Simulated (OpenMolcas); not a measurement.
**[CuH6ClO3]+ (SMILES [OH2]->[Cu+](<-[OH2])(<-[OH2])[Cl]): a chain of runs**

Aim: a series of 8 runs (ROHF/ANO-R0, CASSCF(13,7)/ANO-R1, CASPT2(13,7)/ANO-R1, PC-NEVPT2(13,7)/ANO-R1, MC-PDFT[tPBE](13,7)/ANO-R1, SC-NEVPT2(13,7)/ANO-R1) of [CuH6ClO3]+. 

The results are computed with OpenMolcas 26.06.

1 further run of the same task is left out (set aside as unsound or not needed).

## Step 1: The system as given

[CuH6ClO3]+: 11 atoms, total charge +1, spin state doublet. As SMILES, `[OH2]->[Cu+](<-[OH2])(<-[OH2])[Cl]`. The shape comes from GFN2-xTB, which is rough for such elements, and wasn't checked as a minimum. This is one conformer, not always the lowest.

Bond lengths: Cu1–O2 2.032 Å, Cu1–O5 2.082 Å, Cu1–O8 2.009 Å, Cu1–Cl11 2.283 Å, O2–H3 0.968 Å, O2–H4 0.968 Å, O5–H6 0.966 Å, O5–H7 0.966 Å, O8–H9 0.969 Å, O8–H10 0.966 Å. Some angles: O2–Cu1–O5 91.5°, O2–Cu1–O8 167.1°, O2–Cu1–Cl11 89.5°, O5–Cu1–O8 92.5°, O5–Cu1–Cl11 169.0°, O8–Cu1–Cl11 88.9°, Cu1–O2–H3 110.0°, Cu1–O2–H4 110.5°, Cu1–O5–H6 114.5°, Cu1–O5–H7 115.6°.

## Step 2: The energy at ROHF/ANO-R0 (sfX2C) (run 1)

step1.inp reads:

```
* ClCuH6O3 Hartree-Fock

&GATEWAY
 Coord
 11
 angstrom
 Cu      -0.037940      -0.264990      -0.040900
 O        1.989640      -0.357970       0.058810
 H        2.343980      -0.748050      -0.753380
 H        2.268040      -0.933380       0.785650
 O        0.013020       1.802440      -0.282090
 H        0.901250       2.181860      -0.297110
 H       -0.519490       2.309170       0.344540
 O       -2.018120      -0.263690       0.300460
 H       -2.285450      -1.153730       0.575780
 H       -2.541290      -0.031270      -0.478180
 Cl      -0.113640      -2.540400      -0.213580
 Basis=ANO-R0
 Group=NoSym

&SEWARD

&SCF
 UHF
 Charge=1
 Spin=2
 PrOrbitals=1

&RASSCF
 FileOrb=$Project.UnaOrb
 Spin=2
 Nactel=1 0 0
 Inactive=37
 Ras2=1
 OutOrbitals=Canonical
 OrbListing=Few
```

Started as:

```bash
export MOLCAS_MEM=1860
pymolcas step1.inp > step1.log
```

Output, cut to the lines that bear on the results:

```text
--- Start Module: gateway ---
[...]
--- Stop Module: gateway /rc=_RC_ALL_IS_WELL_ ---
[...]
      Basis functions           45
[...]
--- Start Module: scf ---
[...]
       Convergence after  24 Iterations
[...]
::    Total SCF energy                              -2341.2337825794
[...]
      Total spin, S                                     0.5103113922
[...]
--- Stop Module: scf /rc=_RC_ALL_IS_WELL_ ---
[...]
--- Start Module: rasscf ---
[...]
      Number of active orbitals                  1
[...]
      Spin quantum number                      0.5
[...]
      Active orbitals                            1
[...]
      Number of CSFs                             1
[...]
      Number of root(s) required                 1
[...]
      Convergence after 16 iterations
[...]
      printout of CI-coefficients larger than  0.05 for root  1
      energy=   -2341.231920
      conf/sym  1     Coeff  Weight
             1  u   1.00000 1.00000
      Natural orbitals and occupation numbers for root  1
      sym 1:   1.000000
      ************************************************************************************************************************
      *                                                    Final results                                                     *
[...]
::    RASSCF root number  1 Total energy:  -2341.23191999
[...]
      Total electronic charge=   75.000000
      Total            charge=    1.000000
[...]
      Dipole Moment (debye):
      Origin of the operator (angstrom)=   -0.0424   -0.5594   -0.0568
                   X=  7.3874E-01               Y=  6.5619E+00               Z=  7.6858E-01           Total=  6.6480E+00
      Center of Charge (angstrom)
[...]
--- Stop Module: rasscf /rc=_RC_ALL_IS_WELL_ ---
[...]
```

It took 8.4 s on 1 thread of Arm Neoverse V1, shared host; peak memory 0.39 GiB.

## Step 3: The excited states at CASSCF(13,7)/ANO-R1 (sfX2C, RICD fitting, 7 states averaged) (run 2)

step2.inp reads:

```
* ClCuH6O3 CASSCF
>>> EXPORT MOLCAS_PRINT=2

&GATEWAY
  Coord
  11
  angstrom
  Cu      -0.037940      -0.264990      -0.040900
  O        1.989640      -0.357970       0.058810
  H        2.343980      -0.748050      -0.753380
  H        2.268040      -0.933380       0.785650
  O        0.013020       1.802440      -0.282090
  H        0.901250       2.181860      -0.297110
  H       -0.519490       2.309170       0.344540
  O       -2.018120      -0.263690       0.300460
  H       -2.285450      -1.153730       0.575780
  H       -2.541290      -0.031270      -0.478180
  Cl      -0.113640      -2.540400      -0.213580
  Basis = ANO-R0
  Group = NoSym

&SEWARD

&RASSCF
  FileOrb = $CurrDir/step1.RasOrb
  Alter = 5
  1 22 32
  1 23 33
  1 24 34
  1 25 36
  1 30 37
  Spin = 2
  Nactel = 13 0 0
  Inactive = 31
  Ras2 = 7
  CIRoot = 7 7 1
  OrbListing = Nothing
>>> COPY $Project.RunFile RUNFIL1
>>> COPY $Project.RasOrb INPORB

&GATEWAY
  Coord
  11
  angstrom
  Cu      -0.037940      -0.264990      -0.040900
  O        1.989640      -0.357970       0.058810
  H        2.343980      -0.748050      -0.753380
  H        2.268040      -0.933380       0.785650
  O        0.013020       1.802440      -0.282090
  H        0.901250       2.181860      -0.297110
  H       -0.519490       2.309170       0.344540
  O       -2.018120      -0.263690       0.300460
  H       -2.285450      -1.153730       0.575780
  H       -2.541290      -0.031270      -0.478180
  Cl      -0.113640      -2.540400      -0.213580
  Basis = ANO-R1
  Group = NoSym
  RICD

&SEWARD
>>> COPY $Project.RunFile RUNFIL2

&EXPBAS

&RASSCF
  FileOrb = $Project.ExpOrb
  Spin = 2
  Nactel = 13 0 0
  Inactive = 31
  Ras2 = 7
  CIRoot = 7 7 1
  OrbListing = Few
```

Started as:

```bash
export MOLCAS_MEM=1860
pymolcas step2.inp > step2.log
```

Output:

```text
--- Start Module: gateway ---

                                              &GATEWAY

                       available to each process: 1.9 GB of memory, 1 thread

++    Symmetry information:
      ---------------------

                    Character Table for C1

                             E
                    a        1  x, y, xy, Rz, z, xz, Ry, yz, Rx, I
--

++    Basis set information:
      ----------------------

      Basis set label: CU.ANO-R...4S2P1D.

      Electronic valence basis set:
      ------------------
      Associated Effective Charge  29.000000 au
      Associated Actual Charge     29.000000 au
      Nuclear Model: Finite nucleus - Gaussian distribution
        Gaussian exponent, Xi/bohr**(-2):  2.76660E+08

      Shell  nPrim  nBasis  Cartesian Spherical Contaminant
         s      21       4        X
         p      13       2        X
         d       9       1                 X

      Basis set label: O.ANO-R...2S1P.

      Electronic valence basis set:
      ------------------
      Associated Effective Charge   8.000000 au
      Associated Actual Charge      8.000000 au
      Nuclear Model: Finite nucleus - Gaussian distribution
        Gaussian exponent, Xi/bohr**(-2):  5.86314E+08

      Shell  nPrim  nBasis  Cartesian Spherical Contaminant
         s      13       2        X
         p       8       1        X

      Basis set label: H.ANO-R...1S.

      Electronic valence basis set:
      ------------------
      Associated Effective Charge   1.000000 au
      Associated Actual Charge      1.000000 au
      Nuclear Model: Finite nucleus - Gaussian distribution
        Gaussian exponent, Xi/bohr**(-2):  2.12482E+09

      Shell  nPrim  nBasis  Cartesian Spherical Contaminant
         s       7       1        X

      Basis set label: O.ANO-R...2S1P.

      Electronic valence basis set:
      ------------------
      Associated Effective Charge   8.000000 au
      Associated Actual Charge      8.000000 au
      Nuclear Model: Finite nucleus - Gaussian distribution
        Gaussian exponent, Xi/bohr**(-2):  5.86314E+08

      Shell  nPrim  nBasis  Cartesian Spherical Contaminant
         s      13       2        X
         p       8       1        X

      Basis set label: H.ANO-R...1S.

      Electronic valence basis set:
      ------------------
      Associated Effective Charge   1.000000 au
      Associated Actual Charge      1.000000 au
      Nuclear Model: Finite nucleus - Gaussian distribution
        Gaussian exponent, Xi/bohr**(-2):  2.12482E+09

      Shell  nPrim  nBasis  Cartesian Spherical Contaminant
         s       7       1        X

      Basis set label: O.ANO-R...2S1P.

      Electronic valence basis set:
      ------------------
      Associated Effective Charge   8.000000 au
      Associated Actual Charge      8.000000 au
      Nuclear Model: Finite nucleus - Gaussian distribution
        Gaussian exponent, Xi/bohr**(-2):  5.86314E+08

      Shell  nPrim  nBasis  Cartesian Spherical Contaminant
         s      13       2        X
         p       8       1        X

      Basis set label: H.ANO-R...1S.

      Electronic valence basis set:
      ------------------
      Associated Effective Charge   1.000000 au
      Associated Actual Charge      1.000000 au
      Nuclear Model: Finite nucleus - Gaussian distribution
        Gaussian exponent, Xi/bohr**(-2):  2.12482E+09

      Shell  nPrim  nBasis  Cartesian Spherical Contaminant
         s       7       1        X

      Basis set label: CL.ANO-R...3S2P.

      Electronic valence basis set:
      ------------------
      Associated Effective Charge  17.000000 au
      Associated Actual Charge     17.000000 au
      Nuclear Model: Finite nucleus - Gaussian distribution
        Gaussian exponent, Xi/bohr**(-2):  3.84638E+08

      Shell  nPrim  nBasis  Cartesian Spherical Contaminant
         s      17       3        X
         p      11       2        X
--

++    Molecular structure info:
      -------------------------

                    ************************************************
                    **** Cartesian Coordinates / bohr, angstrom ****
                    ************************************************

     Center  Label                x              y              z                     x              y              z
        1      CU1             -0.071696      -0.500759      -0.077290             -0.037940      -0.264990      -0.040900
        2      O2               3.759875      -0.676465       0.111135              1.989640      -0.357970       0.058810
        3      H3               4.429480      -1.413610      -1.423682              2.343980      -0.748050      -0.753380
[... 7 lines of this table left out ...]
       11      CL11            -0.214748      -4.800660      -0.403608             -0.113640      -2.540400      -0.213580

                    ***************************************
                    *    InterNuclear Distances / bohr    *
                    ***************************************

               1 CU1           2 O2            3 H3            4 H4            5 O5            6 H6
    1 CU1      0.000000
    2 O2       3.840223        0.000000
    3 H3       4.786090        1.829594        0.000000
    4 H4       4.798369        1.829133        2.932869        0.000000
[... 6 lines of this table left out ...]
   11 CL11     4.314638        5.750789        5.837938        5.748426        8.211289        9.128907

[... 136 lines left out ...]
      weights                                0.143 0.143 0.143 0.143 0.143 0.143 0.143
[... 53 lines left out ...]
      Note: transformation to natural orbitals
[... 4 lines left out ...]
      conf/sym  1111111     Coeff  Weight
[... 10 lines left out ...]
      conf/sym  1111111     Coeff  Weight
[... 8 lines left out ...]
      conf/sym  1111111     Coeff  Weight
[... 8 lines left out ...]
      conf/sym  1111111     Coeff  Weight
[... 10 lines left out ...]
      conf/sym  1111111     Coeff  Weight
[... 9 lines left out ...]
      conf/sym  1111111     Coeff  Weight
[... 8 lines left out ...]
      conf/sym  1111111     Coeff  Weight
[... 14 lines left out ...]
      Natural orbitals and occupation numbers for root  3
[... 8 lines left out ...]
      Natural orbitals and occupation numbers for root  6
[... 9 lines left out ...]
++    Final optimization conditions:
[... 16 lines left out ...]
::    RASSCF root number  1 Total energy:  -2341.22906087
[... 2 lines left out ...]
::    RASSCF root number  4 Total energy:  -2341.15923111
[... 2 lines left out ...]
::    RASSCF root number  7 Total energy:  -2341.12175826
[... 118 lines left out ...]
      Von Neumann Entropy (Root   2) =  0.50000
[... 144 lines left out ...]
      Dipole Moment (debye):
[... 203 lines left out ...]
      Von Neumann Entropy (Root   5) =  0.50000
[... 145 lines left out ...]
      Dipole Moment (debye):
[... 205 lines left out ...]
      Natural orbitals for root   1 are written to the RASORB.1 file
[... 2 lines left out ...]
      Natural orbitals for root   4 are written to the RASORB.4 file
[... 2 lines left out ...]
      Natural orbitals for root   7 are written to the RASORB.7 file
[... 2 lines left out ...]
      Spin density orbitals for root   3 are written to the SPDORB.3 file
[... 2 lines left out ...]
      Spin density orbitals for root   6 are written to the SPDORB.6 file
[... 326 lines left out ...]
      weights                                0.143 0.143 0.143 0.143 0.143 0.143 0.143
[... 46 lines left out ...]
      Note: transformation to natural orbitals
[... 4 lines left out ...]
      conf/sym  1111111     Coeff  Weight
[... 7 lines left out ...]
      conf/sym  1111111     Coeff  Weight
[... 8 lines left out ...]
      conf/sym  1111111     Coeff  Weight
[... 9 lines left out ...]
      conf/sym  1111111     Coeff  Weight
[... 7 lines left out ...]
      conf/sym  1111111     Coeff  Weight
[... 9 lines left out ...]
      conf/sym  1111111     Coeff  Weight
[... 7 lines left out ...]
      conf/sym  1111111     Coeff  Weight
[... 9 lines left out ...]
      Natural orbitals and occupation numbers for root  3
[... 8 lines left out ...]
      Natural orbitals and occupation numbers for root  6
[... 9 lines left out ...]
++    Final optimization conditions:
[... 16 lines left out ...]
::    RASSCF root number  1 Total energy:  -2342.31062145
[... 2 lines left out ...]
::    RASSCF root number  4 Total energy:  -2342.26199111
[... 2 lines left out ...]
::    RASSCF root number  7 Total energy:  -2342.09535841
[... 169 lines left out ...]
      Von Neumann Entropy (Root   2) =  0.50000
[... 154 lines left out ...]
      Dipole Moment (debye):
[... 216 lines left out ...]
      Von Neumann Entropy (Root   5) =  0.50000
[... 154 lines left out ...]
      Dipole Moment (debye):
[... 82 lines left out ...]
      NBO located      1.000 non-bonded electrons on atom CL11
      NBO located      1.000 non-bonded electrons on atom CL11
      NBO located      1.000 non-bonded electrons on atom CL11
      NBO located      1.000 non-bonded electrons on atom CL11
      NBO located      1.000 non-bonded electrons on atom CL11
      The remaining   16.973 electrons are to be considered as diffuse
--

--

      Von Neumann Entropy (Root   7) =  0.50000

      Mulliken population analysis for root number:  7
      -----------------------------------------------

++    Molecular charges:
      ------------------

      Mulliken charges per centre and basis function type
      ---------------------------------------------------

                CU1     O2      H3      H4      O5      H6      H7      O8      H9      H10     CL11
      1s       2.0000  2.0003  0.3718  0.3691  2.0002  0.3756  0.3827  2.0003  0.3563  0.3859  2.0000
      2s       2.0000  1.6451  0.2293  0.2307  1.6430  0.2320  0.2296  1.6455  0.2337  0.2275  2.0000
      2px      2.0000  1.7851  0.0317  0.0296  1.3636  0.0355  0.0193  1.7275  0.0267  0.0365  2.0000
[... 30 lines of this table left out ...]
      N-E      0.6109 -0.5393  0.3070  0.3088 -0.5154  0.3007  0.2944 -0.5316  0.3187  0.2922  0.1534

      Total electronic charge=   75.000000

      Total            charge=    1.000000
--

      Expectation values of various properties for root number:  7
      -----------------------------------------------------------

++    Molecular properties:
      ---------------------

      Charge (e):
                      =    1.0000
      Dipole Moment (debye):
      Origin of the operator (angstrom)=   -0.0424   -0.5594   -0.0568
                   X=  3.9742E-01               Y= -1.3544E+00               Z=  4.4756E-02           Total=  1.4122E+00
      Center of Charge (angstrom)
                     X=    0.04034986               Y=   -0.84136389               Z=   -0.04747974
      Quadrupole Moment (debye*angstrom):
      Origin of the operator (angstrom)=   -0.0424   -0.5594   -0.0568
                  XX= -2.2149E+01              XY=  1.1468E-01              XZ=  4.8670E-02              YY= -2.2415E+01
                  YZ=  8.4085E-01              ZZ= -3.6149E+01
      In traceless form (debye*angstrom)
                  XX=  7.1333E+00              XY=  1.7202E-01              XZ=  7.3004E-02              YY=  6.7337E+00
                  YZ=  1.2613E+00              ZZ= -1.3867E+01
--

      Mulliken spin population analysis for root number:  7
      ---------------------------------------------------

++    Molecular charges:
      ------------------

      Mulliken spin population per centre and basis function type
      ---------------------------------------------------

                CU1     O2      H3      H4      O5      H6      H7      O8      H9      H10     CL11
      1s      -0.0000 -0.0000  0.0009  0.0004  0.0000 -0.0000  0.0000  0.0000  0.0009 -0.0001  0.0000
      2s       0.0000  0.0000  0.0009  0.0003  0.0000 -0.0000 -0.0000  0.0000  0.0008  0.0002  0.0000
      2px     -0.0000  0.0001  0.0000  0.0001  0.0000 -0.0000 -0.0000  0.0001  0.0002  0.0000  0.0000
[... 28 lines of this table left out ...]
      Total    0.0334  0.0004  0.0019  0.0007  0.0001 -0.0000  0.0000  0.0019  0.0021  0.0002  0.9594

      Total electronic spin=    1.000000
--

      LoProp population analysis for root number:  7
      -----------------------------------------------

++    LoProp analysis:
      ----------------

++    Static properties:
      ------------------

      LoProp Charges per center

                   CU1      O2       H3       H4       O5       H6       H7       O8       H9       H10
      Nuclear     29.0000   8.0000   1.0000   1.0000   8.0000   1.0000   1.0000   8.0000   1.0000   1.0000
      Electronic -28.4240  -8.8348  -0.5436  -0.5431  -8.8406  -0.5393  -0.5382  -8.8410  -0.5476  -0.5429

      Total        0.5760  -0.8348   0.4564   0.4569  -0.8406   0.4607   0.4618  -0.8410   0.4524   0.4571

                   CL11
      Nuclear     17.0000
      Electronic -16.8048

      Total        0.1952
--

      Natural Bond Order analysis for root number:  7

++    Natural Bond Order analysis
      ---------------------------
      Based on LoProp computed density
      -------------------------------------------------------------------------------------
      Atom A       Atom B       Bond Order
      -------------------------------------------------------------------------------------
      NBO located      1.020 non-bonded electrons on atom CU1
      NBO located      0.971 non-bonded electrons on atom CU1
      NBO located      0.977 non-bonded electrons on atom CU1
      NBO located      0.994 non-bonded electrons on atom CU1
      NBO located      0.995 non-bonded electrons on atom CU1
      NBO located      0.995 non-bonded electrons on atom CU1
      NBO located      0.996 non-bonded electrons on atom CU1
      NBO located      0.996 non-bonded electrons on atom CU1
      NBO located      1.000 non-bonded electrons on atom CU1
      NBO located      1.000 non-bonded electrons on atom CU1
      NBO located      1.000 non-bonded electrons on atom CU1
      NBO located      1.000 non-bonded electrons on atom CU1
      NBO located      1.000 non-bonded electrons on atom CU1
      NBO located      1.000 non-bonded electrons on atom CU1
      NBO located      0.999 non-bonded electrons on atom O2
      NBO located      0.999 non-bonded electrons on atom O5
      NBO located      0.999 non-bonded electrons on atom O8
      NBO located      0.947 non-bonded electrons on atom CL11
      NBO located      1.000 non-bonded electrons on atom CL11
      NBO located      1.000 non-bonded electrons on atom CL11
      NBO located      1.000 non-bonded electrons on atom CL11
      NBO located      1.000 non-bonded electrons on atom CL11
      NBO located      1.000 non-bonded electrons on atom CL11
      The remaining   16.968 electrons are to be considered as diffuse
--

--

      Average orbitals are written to the RASORB file
      Natural orbitals for root   1 are written to the RASORB.1 file
      Natural orbitals for root   2 are written to the RASORB.2 file
      Natural orbitals for root   3 are written to the RASORB.3 file
      Natural orbitals for root   4 are written to the RASORB.4 file
      Natural orbitals for root   5 are written to the RASORB.5 file
      Natural orbitals for root   6 are written to the RASORB.6 file
      Natural orbitals for root   7 are written to the RASORB.7 file
      Spin density orbitals for root   1 are written to the SPDORB.1 file
      Spin density orbitals for root   2 are written to the SPDORB.2 file
      Spin density orbitals for root   3 are written to the SPDORB.3 file
      Spin density orbitals for root   4 are written to the SPDORB.4 file
      Spin density orbitals for root   5 are written to the SPDORB.5 file
      Spin density orbitals for root   6 are written to the SPDORB.6 file
      Spin density orbitals for root   7 are written to the SPDORB.7 file

--- Stop Module: rasscf /rc=_RC_ALL_IS_WELL_ ---
           step2.rasscf.molden.7 step2.LoProp.molden step2.RasOrb step2.RasOrb.1 step2.RasOrb.2 step2.RasOrb.3 step2.RasOrb.4 step2.RasOrb.5 step2.RasOrb.6 step2.RasOrb.7
           step2.rasscf.h5 step2.SpdOrb.1 step2.SpdOrb.2 step2.SpdOrb.3 step2.SpdOrb.4 step2.SpdOrb.5 step2.SpdOrb.6 step2.SpdOrb.7 xmldump
--- Module rasscf spent 19 seconds ---

.##################.
.# Happy landing! #.
.##################.

    Timing: Wall=40.80 User=37.85 System=2.91
```

Run time: 41 s. Hardware: 1 thread of Arm Neoverse V1, shared host; peak memory 0.39 GiB.

The roots found:

```csv
excited state,energy (eV)
1,1.004
2,1.224
3,1.323
4,1.366
5,5.784
6,5.858
```

Runs 3 to 7 aren't shown in full; the table further down has their settings and results.

[end of part 1 of 2]
